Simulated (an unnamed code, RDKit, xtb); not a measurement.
# Isomers of CH8FNSi2, a sample narrowed down, part 2 of 2

Which of a sample of isomers of CH8FNSi2 is the most stable in the gas at 298.15 K, and what are its properties? The sample is small against all isomers, and the most stable one of this formula need not be in it.

xtb, the unnamed code and PySCF; isolated molecules. The steps go on from the part before.

## Step 7: Vibrations and thermal terms

The lowest few in one piece go on as finalists. In this search the thermal terms come from GFN2-xTB at its own nearest minimum. The first, c453b:

Contents of start.xyz:

```xyz
13
c453b
C     -0.513208     0.158702     1.991530
F     -0.894245    -0.061606    -0.787951
N      1.666238    -0.586849     0.144023
Si    -0.032092    -0.737695     0.428886
Si     2.729668    -1.640542    -0.761012
H     -0.018063    -0.285730     2.869374
H     -0.226058     1.221865     1.936043
H     -1.602524     0.116288     2.148921
H     -0.377633    -2.179602     0.423415
H      2.072719     0.300979     0.436221
H      1.975852    -2.895747    -1.026980
H      3.164665    -1.043895    -2.059527
H      3.962121    -1.949782     0.023311
```

The run is started by

```sh
$ xtb start.xyz --gfn 2 --ohess tight
```

Output, cut to the lines that bear on the results:

```text
* xtb version 6.7.1
[...]
          :  # basis functions                  40          :
[...]
          :  # electrons                        32          :
[...]
          :  Hamiltonian                  GFN2-xTB          :
[...]
          :  net charge                          0          :
          :  unpaired electrons                  0          :
[...]
   *** convergence criteria satisfied after 13 iterations ***
[...]
   *** GEOMETRY OPTIMIZATION CONVERGED AFTER 36 ITERATIONS ***
[...]
   *** convergence criteria satisfied after 3 iterations ***
[...]
         ::                     SUMMARY                     ::
         :::::::::::::::::::::::::::::::::::::::::::::::::::::
         :: total energy             -17.442930007720 Eh    ::
         :: gradient norm              0.000300947711 Eh/a0 ::
         :: HOMO-LUMO gap              5.388095965515 eV    ::
         ::.................................................::
         :: SCC energy               -17.606617472146 Eh    ::
         :: -> isotropic ES            0.052800283354 Eh    ::
         :: -> anisotropic ES          0.005169976810 Eh    ::
         :: -> anisotropic XC          0.002559617377 Eh    ::
         :: -> dispersion             -0.008183604446 Eh    ::
         :: repulsion energy           0.163687464427 Eh    ::
         :: add. restraining           0.000000000000 Eh    ::
         :: total charge               0.000000000000 e     ::
         :::::::::::::::::::::::::::::::::::::::::::::::::::::
[...]
        16        2.0000           -0.3847205             -10.4688 (HOMO)
        17                         -0.1867117              -5.0807 (LUMO)
[...]
molecular dipole:
                 x           y           z       tot (Debye)
 q only:        0.465      -0.279       0.446
   full:        0.328      -0.038       0.771       2.132
molecular quadrupole (traceless):
[...]
          | TOTAL ENERGY              -17.442930007743 Eh   |
          | TOTAL ENTHALPY            -17.345476584026 Eh   |
          | TOTAL FREE ENERGY         -17.390070201573 Eh   |
          | GRADIENT NORM               0.000301011417 Eh/α |
[...]
```

## Step 8: Zero-point energy and free-energy terms

As xtb prints them, at 298.15 K, with its own treatment of low modes:

| label | SMILES | spin | lowest mode (cm⁻¹) | zero-point (kcal/mol) | G − E (kcal/mol) |
| --- | --- | --- | --- | --- | --- |
| c453b | C[Si@@H](F)N[SiH3] | singlet | 37 | 54.7 | 33.2 |
| c751d | C[SiH2]N[SiH2]F | singlet | 35 | 55.0 | 33.9 |
| c288a | CN([SiH3])[SiH2]F | singlet | 28 | 54.3 | 33.5 |

## Step 9: Last filter: a higher level

Each finalist gets a single point at CCSD(T)/def2-SVP + MP2/def2-TZVPP - MP2/def2-SVP.

c453b, CCSD(T)/def2-SVP:

Contents of input.yaml:

```yaml
crystal:
  periodic: [false, false, false]
  atoms:
    - {symbol: C, position_ang: [-0.513208, 0.158702, 1.991530]}
    - {symbol: F, position_ang: [-0.894245, -0.061606, -0.787951]}
    - {symbol: "N", position_ang: [1.666238, -0.586849, 0.144023]}
    - {symbol: Si, position_ang: [-0.032092, -0.737695, 0.428886]}
    - {symbol: Si, position_ang: [2.729668, -1.640542, -0.761012]}
    - {symbol: H, position_ang: [-0.018063, -0.285730, 2.869374]}
    - {symbol: H, position_ang: [-0.226058, 1.221865, 1.936043]}
    - {symbol: H, position_ang: [-1.602524, 0.116288, 2.148921]}
    - {symbol: H, position_ang: [-0.377633, -2.179602, 0.423415]}
    - {symbol: H, position_ang: [2.072719, 0.300979, 0.436221]}
    - {symbol: H, position_ang: [1.975852, -2.895747, -1.026980]}
    - {symbol: H, position_ang: [3.164665, -1.043895, -2.059527]}
    - {symbol: H, position_ang: [3.962121, -1.949782, 0.023311]}
basis:
  gaussian:
    orbitals: def2-SVP
correlation:
  method: ccsd_t
  frozen_orbitals: {C: 1, H: 0, Si: 5, "N": 1, F: 1}
```

The run is started by

```sh
$ dft run input.yaml --threads 2 --pin off --max-ram 5220MiB --events-out events.jsonl --progress --plain --runs-dir runs
```

Output, cut to the lines that bear on the results:

```text
Warning: RAYON_NUM_THREADS=2 ignored (pool sized by the plan → 2); use --threads N
Functional definition: HF
  name "HF"
[...]
1161 factors; integrals over basis functions are off by at most 1.2e-3 eV
[...]
mean field -21063.65987257 eV, -774.0752228557 hartree, gradient 2.8e-6 eV, S^2 0.000000; 0 other end points of the search recorded, 0 dependent functions left out
13 core orbitals not correlated: weight in the atoms' cores, before any rotation towards them, 1.000 or more for the frozen orbitals, at most 0.000 for the correlated occupied ones
reference -21063.65987257 eV, -774.0752228557 hartree; 16, 16 occupied and 89, 89 virtual orbitals, 1161 factors
second order -18.96090473 eV of doubles, -0.00000000 eV of singles
cycle   1  -19.91832027 eV  change   -9.6e-1 eV  update   9.9e-2
[...]
cycle   8  -20.55487737 eV  change    3.4e-5 eV  update   3.5e-5
perturbative correction -0.47135049 eV, -0.0173218108 hartree
Total energy: -21084.68610043 eV, -774.8479224772 hartree
```

Run time: 18 s. Hardware: 2 threads of AMD EPYC 7R43 (Zen 3), shared host; peak memory 0.6 GiB.

## Step 10: c453b at MP2/def2-TZVPP

input.yaml, as its differences from that of step 9:

```diff
@@ -5,3 +5,3 @@
     - {symbol: F, position_ang: [-0.894245, -0.061606, -0.787951]}
-    - {symbol: "N", position_ang: [1.666238, -0.586849, 0.144023]}
+    - {symbol: N, position_ang: [1.666238, -0.586849, 0.144023]}
     - {symbol: Si, position_ang: [-0.032092, -0.737695, 0.428886]}
@@ -17,6 +17,3 @@
 basis:
-  gaussian:
-    orbitals: def2-SVP
-correlation:
-  method: ccsd_t
-  frozen_orbitals: {C: 1, H: 0, Si: 5, "N": 1, F: 1}
+  gaussian: {orbitals: def2-TZVPP}
+correlation: {method: mp2, frozen_orbitals: {C: 1, H: 0, Si: 5, "N": 1, F: 1}}
```

The run is started by

```sh
$ dft run input.yaml --threads 2 --pin off --max-ram 5220MiB --events-out events.jsonl --progress --plain --runs-dir runs
```

Output:

```text
Warning: RAYON_NUM_THREADS=2 ignored (pool sized by the plan → 2); use --threads N
[... 2 set-up lines as earlier in the session ...]
  exchange = exact_x
  correlation = 0
1673 factors; integrals over basis functions are off by at most 1.3e-3 eV
mean field evaluation 1: about -21071.1111 eV, gradient 4.6e1 eV
mean field evaluation 2: about -21071.3430 eV, gradient 4.6e1 eV
mean field evaluation 4: about -21075.9747 eV, gradient 4.2e0 eV
mean field evaluation 8: about -21076.0468 eV, gradient 2.3e-1 eV
mean field -21076.04697518 eV, -774.5304404803 hartree, gradient 7.8e-6 eV, S^2 0.000000; 0 other end points of the search recorded, 0 dependent functions left out
13 core orbitals not correlated: weight in the atoms' cores, before any rotation towards them, 1.000 or more for the frozen orbitals, at most 0.000 for the correlated occupied ones
reference -21076.04697518 eV, -774.5304404803 hartree; 16, 16 occupied and 260, 260 virtual orbitals, 1673 factors
second order -24.19082590 eV of doubles, -0.00000000 eV of singles
Total energy: -21100.23780109 eV, -775.4194369352 hartree
```

It took 11 s on 2 threads of AMD EPYC 7R43 (Zen 3), shared host; peak memory 0.77 GiB.

## Step 11: c751d at CCSD(T)/def2-SVP

Contents of input.yaml:

```yaml
crystal:
  periodic: [false, false, false]
  atoms:
    - {symbol: C, position_ang: [-0.506737, -0.531264, 1.594761]}
    - {symbol: F, position_ang: [0.995288, 1.521204, -1.036361]}
    - {symbol: N, position_ang: [-0.802578, -0.570948, -1.337140]}
    - {symbol: Si, position_ang: [-0.837376, -1.600475, 0.088137]}
    - {symbol: Si, position_ang: [-0.544015, 1.128489, -1.420779]}
    - {symbol: H, position_ang: [0.445343, 0.012463, 1.485142]}
    - {symbol: H, position_ang: [-1.309542, 0.206908, 1.747919]}
    - {symbol: H, position_ang: [-0.444384, -1.155605, 2.500217]}
    - {symbol: H, position_ang: [-2.159133, -2.286390, 0.217323]}
    - {symbol: H, position_ang: [0.200667, -2.667558, -0.041165]}
    - {symbol: H, position_ang: [-0.767738, -1.053496, -2.233145]}
    - {symbol: H, position_ang: [-1.387805, 1.847748, -0.436690]}
    - {symbol: H, position_ang: [-0.783440, 1.572072, -2.817158]}
basis:
  gaussian:
    orbitals: def2-SVP
correlation:
  method: ccsd_t
  frozen_orbitals: {C: 1, H: 0, Si: 5, "N": 1, F: 1}
```

The run is started by

```sh
$ dft run input.yaml --threads 2 --pin off --max-ram 5220MiB --events-out events.jsonl --progress --plain --runs-dir runs
```

Output, cut to the lines that bear on the results:

```text
Warning: RAYON_NUM_THREADS=2 ignored (pool sized by the plan → 2); use --threads N
[... 2 set-up lines as earlier in the session ...]
[...]
1161 factors; integrals over basis functions are off by at most 1.1e-3 eV
[...]
mean field -21063.57332083 eV, -774.0720421376 hartree, gradient 3.0e-6 eV, S^2 0.000000; 0 other end points of the search recorded, 0 dependent functions left out
13 core orbitals not correlated: weight in the atoms' cores, before any rotation towards them, 1.000 or more for the frozen orbitals, at most 0.000 for the correlated occupied ones
reference -21063.57332083 eV, -774.0720421376 hartree; 16, 16 occupied and 89, 89 virtual orbitals, 1161 factors
second order -18.98699604 eV of doubles, -0.00000000 eV of singles
cycle   1  -19.93783071 eV  change   -9.5e-1 eV  update   9.9e-2
[...]
cycle   8  -20.57319488 eV  change    3.0e-5 eV  update   3.9e-5
perturbative correction -0.47393931 eV, -0.0174169482 hartree
Total energy: -21084.62045502 eV, -774.8455100529 hartree
```

Wall time 19 s (2 threads of AMD EPYC 7R43 (Zen 3), shared host); peak memory 0.62 GiB.

## Step 12: Putting it together

Energies in kcal/mol from c453b; G adds the thermal terms to the CCSD(T)/def2-SVP + MP2/def2-TZVPP - MP2/def2-SVP energy. The columns left of the relaxed level are at the tight-binding geometries.

| label | SMILES | spin | GFN2-xTB | HF/STO-3G | r2SCAN-D4/def2-SVP | B3LYP-D3(BJ)/def2-SVP | HF/def2-SVP | MP2/def2-SVP | CCSD(T)/def2-SVP + MP2/def2-TZVPP - MP2/def2-SVP | G | share at equilibrium | T1 |
| --- | --- | --- | --- | --- | --- | --- | --- | --- | --- | --- | --- | --- |
| c453b | C[Si@@H](F)N[SiH3] | singlet | 0.0 | 0.0 | 0.0 | 0.0 | 0.0 | 0.0 | 0.0 | 0.0 | 96.4 % | 0.011 |
| c751d | C[SiH2]N[SiH2]F | singlet | -2.1 | 2.8 | 3.0 | 1.4 | 2.0 | 1.4 | 1.2 | 1.9 | 3.6 % | 0.011 |
| c288a | CN([SiH3])[SiH2]F | singlet | -3.6 | 17.1 | 20.8 | 18.8 | 19.9 | 18.9 | 20.9 | 21.2 | < 0.1 % | 0.011 |

Lowest found: c453b, `C[Si@@H](F)N[SiH3]`, a singlet. Bond lengths: C1–Si4 1.865 Å, F2–Si4 1.637 Å, N3–Si4 1.729 Å, N3–Si5 1.749 Å, C1–H6 1.101 Å, C1–H7 1.103 Å, C1–H8 1.101 Å, Si4–H9 1.483 Å, N3–H10 1.019 Å, Si5–H11 1.488 Å, Si5–H12 1.494 Å, Si5–H13 1.493 Å. Some angles: C1–Si4–F2 106.8°, C1–Si4–N3 110.5°, F2–Si4–N3 111.0°, Si4–N3–Si5 129.0°, C1–Si4–H9 114.2°, F2–Si4–H9 106.0°, N3–Si4–H9 108.3°, Si4–C1–H6 111.0°, Si4–C1–H7 110.7°, Si4–C1–H8 110.9°.

```xyz
13

C    -0.5132    0.1587    1.9915
F    -0.8942   -0.0616   -0.7880
N     1.6662   -0.5868    0.1440
Si   -0.0321   -0.7377    0.4289
Si    2.7297   -1.6405   -0.7610
H    -0.0181   -0.2857    2.8694
H    -0.2261    1.2219    1.9360
H    -1.6025    0.1163    2.1489
H    -0.3776   -2.1796    0.4234
H     2.0727    0.3010    0.4362
H     1.9759   -2.8957   -1.0270
H     3.1647   -1.0439   -2.0595
H     3.9621   -1.9498    0.0233
```

## Step 13: What came out

This closing draws on all 2 parts.

```
                                 quantity                                                                    value
                   lowest structure found                                              C[Si@@H](F)N[SiH3], singlet
                            next finalist                       C[SiH2]N[SiH2]F, singlet, 1.9 kcal/mol higher in G
share at equilibrium, among the finalists                                                                   96.4 %
                                   funnel  10 starts, 10 minima at GFN2-xTB, 8 screening runs, 3 relaxed, 3 ranked
```

In words: `C[Si@@H](F)N[SiH3]` comes out lowest. The margin, 1.9 kcal/mol, is modest. HF/STO-3G, r2SCAN-D4/def2-SVP, B3LYP-D3(BJ)/def2-SVP, HF/def2-SVP and MP2/def2-SVP already put its bonding pattern lowest among the structures in one piece; GFN2-xTB favours the singlet CN([SiH3])[SiH2]F (c288c, not a finalist). 4 minima inside the window were never screened. Lowest found is not proven lowest: the search is finite, and each finalist counts with one conformer. Patterns outside the rules of the enumeration were met only by chance. The lowest isomer need not be the one that is made and kept in a bottle, which depends on barriers.
